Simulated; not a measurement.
# Ti32O64 slab, Ti32CO65 slab: relaxing the atoms and phonons

The task, for Ti32O64 slab, Ti32CO65 slab: 3 runs in a chain (relaxing the atoms and phonons).

Method: DFT PBE+D3(BJ), scalar-relativistic, plane waves, PAW.

## 1. Starting point

It takes space group Pmma (No. 51, orthorhombic). Conventional cell: a = 6.497 Å, b = 2.959 Å, c = 28.279 Å, α = 90.00°, β = 90.00°, γ = 90.00°. Around O (site symmetry mm2) lie 2 Ti at 1.95 Å. Ti (site symmetry mm2) has 5 O at 1.95 to 1.98 Å as nearest neighbours. Ti (site symmetry mm2) has 6 O at 1.95 to 1.98 Å as nearest neighbours. O (site symmetry m) is surrounded by 3 Ti at 1.95 to 1.98 Å. O (site symmetry mm2) has 3 Ti at 1.95 to 1.98 Å as nearest neighbours. Only part of the 10 independent sites is listed.

Coordinates:

```cif
data_structure
_symmetry_space_group_name_H-M 'Pmma'
_symmetry_Int_Tables_number 51
_cell_length_a 6.4969
_cell_length_b 2.9590
_cell_length_c 28.2791
_cell_angle_alpha 90.000
_cell_angle_beta 90.000
_cell_angle_gamma 90.000
_cell_volume 543.65
loop_
_atom_site_label
_atom_site_type_symbol
_atom_site_symmetry_multiplicity
_atom_site_Wyckoff_symbol
_atom_site_fract_x
_atom_site_fract_y
_atom_site_fract_z
_atom_site_occupancy
O1 O 2 e 0.75000 0.00000 0.28289 1
Ti1 Ti 2 e 0.25000 0.00000 0.32769 1
Ti2 Ti 2 f 0.75000 0.50000 0.32769 1
O2 O 4 j 0.44500 0.50000 0.32769 1
O3 O 2 e 0.75000 0.00000 0.37249 1
O4 O 2 e 0.25000 0.00000 0.39776 1
Ti3 Ti 2 f 0.25000 0.50000 0.44256 1
O5 O 4 j 0.94500 0.50000 0.44256 1
Ti4 Ti 2 e 0.75000 0.00000 0.44256 1
O6 O 2 e 0.25000 0.00000 0.48736 1
```

## 2. Relaxing the atoms: Ti32O64 slab, no spin

input.yaml

```yaml
crystal:
  lattice:
    - [11.836, 0.0, 0.0]
    - [0.0, 6.4968971055, 0.0]
    - [0.0, 0.0, 28.2791355295]
  atoms:
    - { symbol: O, position: [0.0, 0.5, 0.282894079] }
    - { symbol: Ti, position: [0.0, 0.0, 0.3276937135] }
    - { symbol: Ti, position: [0.125, 0.5, 0.3276937135] }
    - { symbol: O, position: [0.125, 0.195, 0.3276937135] }
    - { symbol: O, position: [0.125, 0.805, 0.3276937135] }
    - { symbol: O, position: [0.0, 0.5, 0.372493348] }
    - { symbol: O, position: [0.0, 1.0, 0.3977649367] }
    - { symbol: Ti, position: [0.125, 1.0, 0.4425645712] }
    - { symbol: O, position: [0.125, 0.695, 0.4425645712] }
    - { symbol: O, position: [0.125, 0.305, 0.4425645712] }
    - { symbol: Ti, position: [0.0, 0.5, 0.4425645712] }
    - { symbol: O, position: [0.0, 1.0, 0.4873642057] }
    - { symbol: O, position: [0.0, 0.5, 0.5126357943] }
    - { symbol: Ti, position: [0.0, 0.0, 0.5574354288] }
    - { symbol: Ti, position: [0.125, 0.5, 0.5574354288] }
    - { symbol: O, position: [0.125, 0.195, 0.5574354288] }
    - { symbol: O, position: [0.125, 0.805, 0.5574354288] }
    - { symbol: O, position: [0.0, 0.5, 0.6022350633] }
    - { symbol: O, position: [0.0, 1.0, 0.627506652] }
    - { symbol: Ti, position: [0.125, 1.0, 0.6723062865] }
    - { symbol: O, position: [0.125, 0.695, 0.6723062865] }
    - { symbol: O, position: [0.125, 0.305, 0.6723062865] }
    - { symbol: Ti, position: [0.0, 0.5, 0.6723062865] }
    - { symbol: O, position: [0.0, 1.0, 0.717105921] }
    - { symbol: O, position: [0.25, 0.5, 0.282894079] }
    - { symbol: Ti, position: [0.25, 0.0, 0.3276937135] }
    - { symbol: Ti, position: [0.375, 0.5, 0.3276937135] }
    - { symbol: O, position: [0.375, 0.195, 0.3276937135] }
    - { symbol: O, position: [0.375, 0.805, 0.3276937135] }
    - { symbol: O, position: [0.25, 0.5, 0.372493348] }
    - { symbol: O, position: [0.25, 1.0, 0.3977649367] }
    - { symbol: Ti, position: [0.375, 1.0, 0.4425645712] }
    - { symbol: O, position: [0.375, 0.695, 0.4425645712] }
    - { symbol: O, position: [0.375, 0.305, 0.4425645712] }
    - { symbol: Ti, position: [0.25, 0.5, 0.4425645712] }
    - { symbol: O, position: [0.25, 1.0, 0.4873642057] }
    - { symbol: O, position: [0.25, 0.5, 0.5126357943] }
    - { symbol: Ti, position: [0.25, 0.0, 0.5574354288] }
    - { symbol: Ti, position: [0.375, 0.5, 0.5574354288] }
    - { symbol: O, position: [0.375, 0.195, 0.5574354288] }
    - { symbol: O, position: [0.375, 0.805, 0.5574354288] }
    - { symbol: O, position: [0.25, 0.5, 0.6022350633] }
    - { symbol: O, position: [0.25, 1.0, 0.627506652] }
    - { symbol: Ti, position: [0.375, 1.0, 0.6723062865] }
    - { symbol: O, position: [0.375, 0.695, 0.6723062865] }
    - { symbol: O, position: [0.375, 0.305, 0.6723062865] }
    - { symbol: Ti, position: [0.25, 0.5, 0.6723062865] }
    - { symbol: O, position: [0.25, 1.0, 0.717105921] }
    - { symbol: O, position: [0.5, 0.5, 0.282894079] }
    - { symbol: Ti, position: [0.5, 0.0, 0.3276937135] }
    - { symbol: Ti, position: [0.625, 0.5, 0.3276937135] }
    - { symbol: O, position: [0.625, 0.195, 0.3276937135] }
    - { symbol: O, position: [0.625, 0.805, 0.3276937135] }
    - { symbol: O, position: [0.5, 0.5, 0.372493348] }
    - { symbol: O, position: [0.5, 1.0, 0.3977649367] }
    - { symbol: Ti, position: [0.625, 1.0, 0.4425645712] }
    - { symbol: O, position: [0.625, 0.695, 0.4425645712] }
    - { symbol: O, position: [0.625, 0.305, 0.4425645712] }
    - { symbol: Ti, position: [0.5, 0.5, 0.4425645712] }
    - { symbol: O, position: [0.5, 1.0, 0.4873642057] }
    - { symbol: O, position: [0.5, 0.5, 0.5126357943] }
    - { symbol: Ti, position: [0.5, 0.0, 0.5574354288] }
    - { symbol: Ti, position: [0.625, 0.5, 0.5574354288] }
    - { symbol: O, position: [0.625, 0.195, 0.5574354288] }
    - { symbol: O, position: [0.625, 0.805, 0.5574354288] }
    - { symbol: O, position: [0.5, 0.5, 0.6022350633] }
    - { symbol: O, position: [0.5, 1.0, 0.627506652] }
    - { symbol: Ti, position: [0.625, 1.0, 0.6723062865] }
    - { symbol: O, position: [0.625, 0.695, 0.6723062865] }
    - { symbol: O, position: [0.625, 0.305, 0.6723062865] }
    - { symbol: Ti, position: [0.5, 0.5, 0.6723062865] }
    - { symbol: O, position: [0.5, 1.0, 0.717105921] }
    - { symbol: O, position: [0.75, 0.5, 0.282894079] }
    - { symbol: Ti, position: [0.75, 0.0, 0.3276937135] }
    - { symbol: Ti, position: [0.875, 0.5, 0.3276937135] }
    - { symbol: O, position: [0.875, 0.195, 0.3276937135] }
    - { symbol: O, position: [0.875, 0.805, 0.3276937135] }
    - { symbol: O, position: [0.75, 0.5, 0.372493348] }
    - { symbol: O, position: [0.75, 1.0, 0.3977649367] }
    - { symbol: Ti, position: [0.875, 1.0, 0.4425645712] }
    - { symbol: O, position: [0.875, 0.695, 0.4425645712] }
    - { symbol: O, position: [0.875, 0.305, 0.4425645712] }
    - { symbol: Ti, position: [0.75, 0.5, 0.4425645712] }
    - { symbol: O, position: [0.75, 1.0, 0.4873642057] }
    - { symbol: O, position: [0.75, 0.5, 0.5126357943] }
    - { symbol: Ti, position: [0.75, 0.0, 0.5574354288] }
    - { symbol: Ti, position: [0.875, 0.5, 0.5574354288] }
    - { symbol: O, position: [0.875, 0.195, 0.5574354288] }
    - { symbol: O, position: [0.875, 0.805, 0.5574354288] }
    - { symbol: O, position: [0.75, 0.5, 0.6022350633] }
    - { symbol: O, position: [0.75, 1.0, 0.627506652] }
    - { symbol: Ti, position: [0.875, 1.0, 0.6723062865] }
    - { symbol: O, position: [0.875, 0.695, 0.6723062865] }
    - { symbol: O, position: [0.875, 0.305, 0.6723062865] }
    - { symbol: Ti, position: [0.75, 0.5, 0.6723062865] }
    - { symbol: O, position: [0.75, 1.0, 0.717105921] }
scf:
  occupations: { method: gaussian, width: 0.02 }
output:
  forces: true
  write_density: true
  write_potential: true
  elf: true
  volumetric_format: npy
hamiltonian:
  xc: pbe
  dispersion: d3bj
kpoints:
  mp_grid: { grid: [2, 2, 1] }
efield:
  axis: 3
  dipole_correction: true
relax:
  f_tol: 0.01
  max_steps: 80
  constraints:
    - { sites: [0, 1, 2, 3, 4, 5, 6, 7, 8, 9, 10, 24, 25, 26, 27, 28, 29, 30, 31, 32, 33, 34, 48, 49, 50, 51, 52, 53, 54, 55, 56, 57, 58, 72, 73, 74, 75, 76, 77, 78, 79, 80, 81, 82] }
```

The run is started by

```sh
$ dft run input.yaml --threads 8 --pin off --max-ram 15360MiB --backend cpu --events-out ev --progress --plain --runs-dir out
```

The log of the run:

```text
Warning: RAYON_NUM_THREADS=8 ignored (pool sized by the plan → 8); use --threads N
Engine: dft, x86_64-unknown-linux-gnu
Pseudopotentials: kind: paw
Pseudopotential: O, paw, valence charge 6, recommended cutoff 420 eV (normal), O.paw
Pseudopotential: Ti, paw, valence charge 12, recommended cutoff 420 eV (normal), Ti.paw
Functional definition: PBE
  parameter kappa = 0.804
  parameter beta = 0.06672455060314922
  exchange = pbe_x(kappa = kappa, mu = beta*pi^2/3)
  correlation = pbe_c(beta = beta)
Crystal: 96 atoms, lattice volume = 2174.588 Å³
Basis set: ecut = 420 eV, 42529 PW (Γ), exchange–correlation on 160×90×384 points (8 copies of the dense FFT grid, shifted against one another)
Bands: 480, of which v1, the nominal top of the filled ones, is band 384 counted from 1 (383 counted from 0)
Symmetry: 16 space group operations
k-points: 4
Non-local potential: O, projectors of the file, l = 0: 2, l = 1: 2, l = 2: 1
Non-local potential: Ti, projectors of the file, l = 0: 3, l = 1: 2, l = 2: 3, l = 3: 1
PAW form: soft (Blöchl's): semilocal exchange-correlation on the pseudo side does not see the compensation charge
PAW one-centre angular grid: O, 110 points (default); XC on 64 Gauss nodes
PAW one-centre angular grid: Ti, 590 points (default); XC on 64 Gauss nodes
Initial density: superposition of atomic densities (neutral atoms: chi_scale 0, normalization atom), corrected by the library's trained network
Initial wavefunctions: pseudopotential atomic-orbital guess
Functional: x = pbe(κ = 0.804, μ = 0.2195149727645171), c = pbe(β = 0.06672455060314922)
SCF iter   1: F=—  HF=-116443.520399 eV  |F-HF|=—  |Δ(HF+E_count)|=         —  Δρ=4.24e-3  dr2=1.62e0  ethr=1.77e-3  p=-0.000 e·Å  D=-3.34e-14 V/Å  ΔV_dip=0.00 eV  dr2_dipole=7.03e-8  V_vac-E_F(+/−)=6.25/6.25 eV  ⟨swp⟩=6.2  Hψ=7651  notcnv=0  defer=187
efield: sawtooth ramp at fractional position 0.9500 (placed from the atoms, in the widest stretch of the axis that holds none; the zero of the levels goes with the place), width 0.1000; the density the first Hamiltonian is built on has a dipole p = -0.000 e·Å; the dipole correction subtracts the counter field D = -3.34e-14 V/Å, which shifts the + side's vacuum level by +0.00 eV against the − side's; the planar-averaged density in the ramp window peaks in size at 9.5e-6 e/Å³
preconditioner: auto → Resta (q_TF=auto, 2.294 Å⁻¹)  ε∞=4.8  [insulator: Δε(μ)=1.418 eV  Ē_g=9.198 eV  σ=0.020 eV  W_gap=1.00  n_scr=464 (ndim 8)  ℏωp=18.0 eV  f_vac=0.519  D(μ)=0.00/eV (n_scr^D=0)  ε∞_Penn≈4.8  vacuum switching on, ρ_ref=6.1e-3 e/Å³]
SCF iter   2: F=—  HF=-116443.365889 eV  |F-HF|=—  |Δ(HF+E_count)|=   1.55e-1  Δρ=3.93e-3  dr2=3.11e-1  ethr=2.10e-4  p=0.000 e·Å  D=6.83e-6 V/Å  ΔV_dip=-0.00 eV  dr2_dipole=4.51e-8  V_vac-E_F(+/−)=6.36/6.37 eV  ⟨swp⟩=2.0  Hψ=3036  notcnv=0  defer=356
SCF iter   3: F=—  HF=-116443.339509 eV  |F-HF|=—  |Δ(HF+E_count)|=   2.64e-2  Δρ=1.86e-3  dr2=1.29e-1  ethr=4.05e-5  p=0.000 e·Å  D=1.17e-6 V/Å  ΔV_dip=-0.00 eV  dr2_dipole=1.60e-9  V_vac-E_F(+/−)=6.39/6.39 eV  ⟨swp⟩=2.0  Hψ=2392  notcnv=0  defer=356
SCF iter   4: F=—  HF=-116443.328811 eV  |F-HF|=—  |Δ(HF+E_count)|=   1.07e-2  Δρ=7.00e-4  dr2=1.87e-2  ethr=1.68e-5  p=0.000 e·Å  D=6.81e-7 V/Å  ΔV_dip=-0.00 eV  dr2_dipole=8.33e-10  V_vac-E_F(+/−)=6.40/6.40 eV  ⟨swp⟩=2.0  Hψ=2158  notcnv=0  defer=356
SCF iter   5: F=—  HF=-116443.328481 eV  |F-HF|=—  |Δ(HF+E_count)|=   3.29e-4  Δρ=3.79e-4  dr2=4.06e-3  ethr=2.43e-6  p=-0.000 e·Å  D=-3.15e-6 V/Å  ΔV_dip=0.00 eV  dr2_dipole=1.40e-8  V_vac-E_F(+/−)=6.41/6.41 eV  ⟨swp⟩=2.0  Hψ=2822  notcnv=0  defer=356
SCF iter   6: F=—  HF=-116443.328510 eV  |F-HF|=—  |Δ(HF+E_count)|=   2.91e-5  Δρ=1.23e-4  dr2=2.87e-4  ethr=5.29e-7  p=0.000 e·Å  D=1.04e-6 V/Å  ΔV_dip=-0.00 eV  dr2_dipole=1.17e-9  V_vac-E_F(+/−)=6.42/6.42 eV  ⟨swp⟩=2.0  Hψ=2313  notcnv=0  defer=356
[... 174 lines left out ...]
    - { symbol: O, position: [0.25, 0.5, 0.372493348] }
    - { symbol: O, position: [0.25, 1.0, 0.39776493669999996] }
    - { symbol: Ti, position: [0.37500000000000006, 1.0, 0.4425645711999999] }
    - { symbol: O, position: [0.37500000000000006, 0.695, 0.4425645711999999] }
    - { symbol: O, position: [0.37500000000000006, 0.305, 0.4425645711999999] }
    - { symbol: Ti, position: [0.25, 0.5, 0.4425645711999999] }
    - { symbol: O, position: [0.25, 1.0, 0.486754452182286] }
    - { symbol: O, position: [0.25, 0.5, 0.5143035564997483] }
    - { symbol: Ti, position: [0.25, 4.715223695319991e-34, 0.5633676520237417] }
    - { symbol: Ti, position: [0.37500000000000006, 0.5, 0.5555461632042538] }
    - { symbol: O, position: [0.37500000000000006, 0.19919415222988246, 0.5587466771557066] }
    - { symbol: O, position: [0.37500000000000006, 0.8008058477701173, 0.5587466771557066] }
    - { symbol: O, position: [0.25, 0.5, 0.604550139027437] }
    - { symbol: O, position: [0.25, 1.0, 0.6287784357431071] }
    - { symbol: Ti, position: [0.37500000000000006, 1.0, 0.6817943683746996] }
    - { symbol: O, position: [0.37500000000000006, 0.6878950428233699, 0.6801211203399842] }
    - { symbol: O, position: [0.37500000000000006, 0.31210495717663, 0.6801211203399842] }
    - { symbol: Ti, position: [0.25, 0.5, 0.6682603404825457] }
    - { symbol: O, position: [0.25, 1.0, 0.7196762706706574] }
    - { symbol: O, position: [0.5, 0.5, 0.28289407899999996] }
    - { symbol: Ti, position: [0.5, 0.0, 0.3276937135] }
    - { symbol: Ti, position: [0.625, 0.5, 0.3276937135] }
    - { symbol: O, position: [0.625, 0.195, 0.3276937135] }
    - { symbol: O, position: [0.625, 0.8049999999999999, 0.3276937135] }
    - { symbol: O, position: [0.5, 0.5, 0.372493348] }
    - { symbol: O, position: [0.5, 1.0, 0.39776493669999996] }
    - { symbol: Ti, position: [0.625, 1.0, 0.4425645711999999] }
    - { symbol: O, position: [0.625, 0.695, 0.4425645711999999] }
    - { symbol: O, position: [0.625, 0.305, 0.4425645711999999] }
    - { symbol: Ti, position: [0.5, 0.5, 0.4425645711999999] }
    - { symbol: O, position: [0.5, 1.0, 0.486754452182286] }
    - { symbol: O, position: [0.5, 0.5, 0.5143035564997483] }
    - { symbol: Ti, position: [0.5, 8.568923218410593e-34, 0.5633676520237417] }
    - { symbol: Ti, position: [0.625, 0.5, 0.5555461632042538] }
    - { symbol: O, position: [0.625, 0.19919415222988246, 0.5587466771557066] }
    - { symbol: O, position: [0.625, 0.8008058477701173, 0.5587466771557066] }
    - { symbol: O, position: [0.5, 0.5, 0.604550139027437] }
    - { symbol: O, position: [0.5, 1.0, 0.6287784357431071] }
    - { symbol: Ti, position: [0.625, 1.0, 0.6817943683746996] }
    - { symbol: O, position: [0.625, 0.6878950428233699, 0.6801211203399842] }
    - { symbol: O, position: [0.625, 0.31210495717663, 0.6801211203399842] }
    - { symbol: Ti, position: [0.5, 0.5, 0.6682603404825457] }
    - { symbol: O, position: [0.5, 1.0, 0.7196762706706574] }
    - { symbol: O, position: [0.7500000000000001, 0.5, 0.28289407899999996] }
    - { symbol: Ti, position: [0.7500000000000001, 0.0, 0.3276937135] }
    - { symbol: Ti, position: [0.8750000000000001, 0.5, 0.3276937135] }
    - { symbol: O, position: [0.8750000000000001, 0.195, 0.3276937135] }
    - { symbol: O, position: [0.8750000000000001, 0.8049999999999999, 0.3276937135] }
    - { symbol: O, position: [0.7500000000000001, 0.5, 0.372493348] }
    - { symbol: O, position: [0.7500000000000001, 1.0, 0.39776493669999996] }
    - { symbol: Ti, position: [0.8750000000000001, 1.0, 0.4425645711999999] }
    - { symbol: O, position: [0.8750000000000001, 0.695, 0.4425645711999999] }
    - { symbol: O, position: [0.8750000000000001, 0.305, 0.4425645711999999] }
    - { symbol: Ti, position: [0.7500000000000001, 0.5, 0.4425645711999999] }
    - { symbol: O, position: [0.7500000000000001, 1.0, 0.486754452182286] }
    - { symbol: O, position: [0.7500000000000001, 0.5, 0.5143035564997483] }
    - { symbol: Ti, position: [0.7500000000000001, -3.8907543261972426e-35, 0.5633676520237417] }
    - { symbol: Ti, position: [0.8750000000000001, 0.5, 0.5555461632042538] }
    - { symbol: O, position: [0.8750000000000001, 0.19919415222988246, 0.5587466771557066] }
    - { symbol: O, position: [0.8750000000000001, 0.8008058477701173, 0.5587466771557066] }
    - { symbol: O, position: [0.7500000000000001, 0.5, 0.604550139027437] }
    - { symbol: O, position: [0.7500000000000001, 1.0, 0.6287784357431071] }
    - { symbol: Ti, position: [0.8750000000000001, 1.0, 0.6817943683746996] }
    - { symbol: O, position: [0.8750000000000001, 0.6878950428233699, 0.6801211203399842] }
    - { symbol: O, position: [0.8750000000000001, 0.31210495717663, 0.6801211203399842] }
    - { symbol: Ti, position: [0.7500000000000001, 0.5, 0.6682603404825457] }
    - { symbol: O, position: [0.7500000000000001, 1.0, 0.7196762706706574] }
```

It took 6.5 min on 8 threads of AMD EPYC 7R43 (Zen 3), shared host; peak memory 11 GiB.

Step by step:

```csv
step,energy from step 1 (eV/cell),largest force component (eV/Å)
1,0.0000,3.4819
2,-2.3943,2.4476
3,-3.8729,1.4686
4,-4.0861,0.5927
5,-4.1457,0.3013
6,-4.1703,0.0715
7,-4.1716,0.0164
8,-4.1716,0.0028
```

Step 1 is the start.

A dipole layer in the vacuum cancels the field that periodic copies would set up if the slab's two faces differ.

Atoms 1, 2, 3, 4, 5, 6, 7, 8, 9, 10, 11, 25, 26, 27, 28, 29, 30, 31, 32, 33, 34, 35, 49, 50, 51, 52, 53, 54, 55, 56, 57, 58, 59, 73, 74, 75, 76, 77, 78, 79, 80, 81, 82, 83 (counted from 1; the input counts from 0) are held at their places.

Density in a lattice plane of the grid's cell (edges 11.84 and 28.28 Å, at 0.000 of the third edge), which holds Ti and O.

Values in e/Å³, 12 rows by 6 columns:
```
0.00 0.00 0.00 0.00 0.00 0.00
0.00 0.00 0.00 0.00 0.00 0.00
0.54 0.07 0.07 0.54 0.07 0.07
0.33 2.83 2.83 0.33 2.83 2.83
4.18 0.17 0.17 4.18 0.17 0.17
4.78 0.24 0.24 4.78 0.24 0.24
2.73 0.83 0.83 2.73 0.83 0.83
9.57 0.34 0.34 9.57 0.34 0.34
0.00 0.00 0.00 0.00 0.00 0.00
0.00 0.00 0.00 0.00 0.00 0.00
0.00 0.00 0.00 0.00 0.00 0.00
0.00 0.00 0.00 0.00 0.00 0.00
```
Columns run along the first of these edges and rows up along the second, over one cell in 6 and 12 even steps from the bottom left corner. Atoms in the plane (fractional): Ti at (0.00, 0.33), O at (0.00, 0.40), Ti at (0.12, 0.44), O at (0.00, 0.49), Ti at (1.00, 0.56), O at (0.00, 0.63), Ti at (0.12, 0.68), O at (1.00, 0.72), Ti at (0.25, 0.33), O at (0.25, 0.40), Ti at (0.38, 0.44), O at (0.25, 0.49), Ti at (0.25, 0.56), O at (0.25, 0.63), Ti at (0.38, 0.68), O at (0.25, 0.72), Ti at (0.50, 0.33), O at (0.50, 0.40), Ti at (0.62, 0.44), O at (0.50, 0.49), Ti at (0.50, 0.56), O at (0.50, 0.63), Ti at (0.62, 0.68), O at (0.50, 0.72), Ti at (0.75, 0.33), O at (0.75, 0.40), Ti at (0.88, 0.44), O at (0.75, 0.49), Ti at (0.75, 0.56), O at (0.75, 0.63), Ti at (0.88, 0.68), O at (0.75, 0.72).

ELF in the same plane.

Ten even steps from '0' (0.00) to '9' (0.83):
```
0000000000
0000000000
0000000000
0000000000
9177191771
9655696556
9277292772
5044050440
5066050660
8299282992
3511535115
3199131991
6022060220
7111171111
0000000000
0000000000
0000000000
0000000000
0000000000
0000000000
```
Columns run along the first of these edges and rows up along the second, over one cell in 10 and 20 even steps from the bottom left corner. Atoms in the plane (fractional): Ti at (0.00, 0.33), O at (0.00, 0.40), Ti at (0.12, 0.44), O at (0.00, 0.49), Ti at (1.00, 0.56), O at (0.00, 0.63), Ti at (0.12, 0.68), O at (1.00, 0.72), Ti at (0.25, 0.33), O at (0.25, 0.40), Ti at (0.38, 0.44), O at (0.25, 0.49), Ti at (0.25, 0.56), O at (0.25, 0.63), Ti at (0.38, 0.68), O at (0.25, 0.72), Ti at (0.50, 0.33), O at (0.50, 0.40), Ti at (0.62, 0.44), O at (0.50, 0.49), Ti at (0.50, 0.56), O at (0.50, 0.63), Ti at (0.62, 0.68), O at (0.50, 0.72), Ti at (0.75, 0.33), O at (0.75, 0.40), Ti at (0.88, 0.44), O at (0.75, 0.49), Ti at (0.75, 0.56), O at (0.75, 0.63), Ti at (0.88, 0.68), O at (0.75, 0.72).

Both are smooth fields of the valence electrons: close to the nuclei they are not physical.

Outside the cores ELF peaks at 0.86 beside O, off the lines to its neighbours, 0.6 Å from O; 0.85 in the shell around O, 0.6 Å from O.

(Continued in part 2 of 2.)
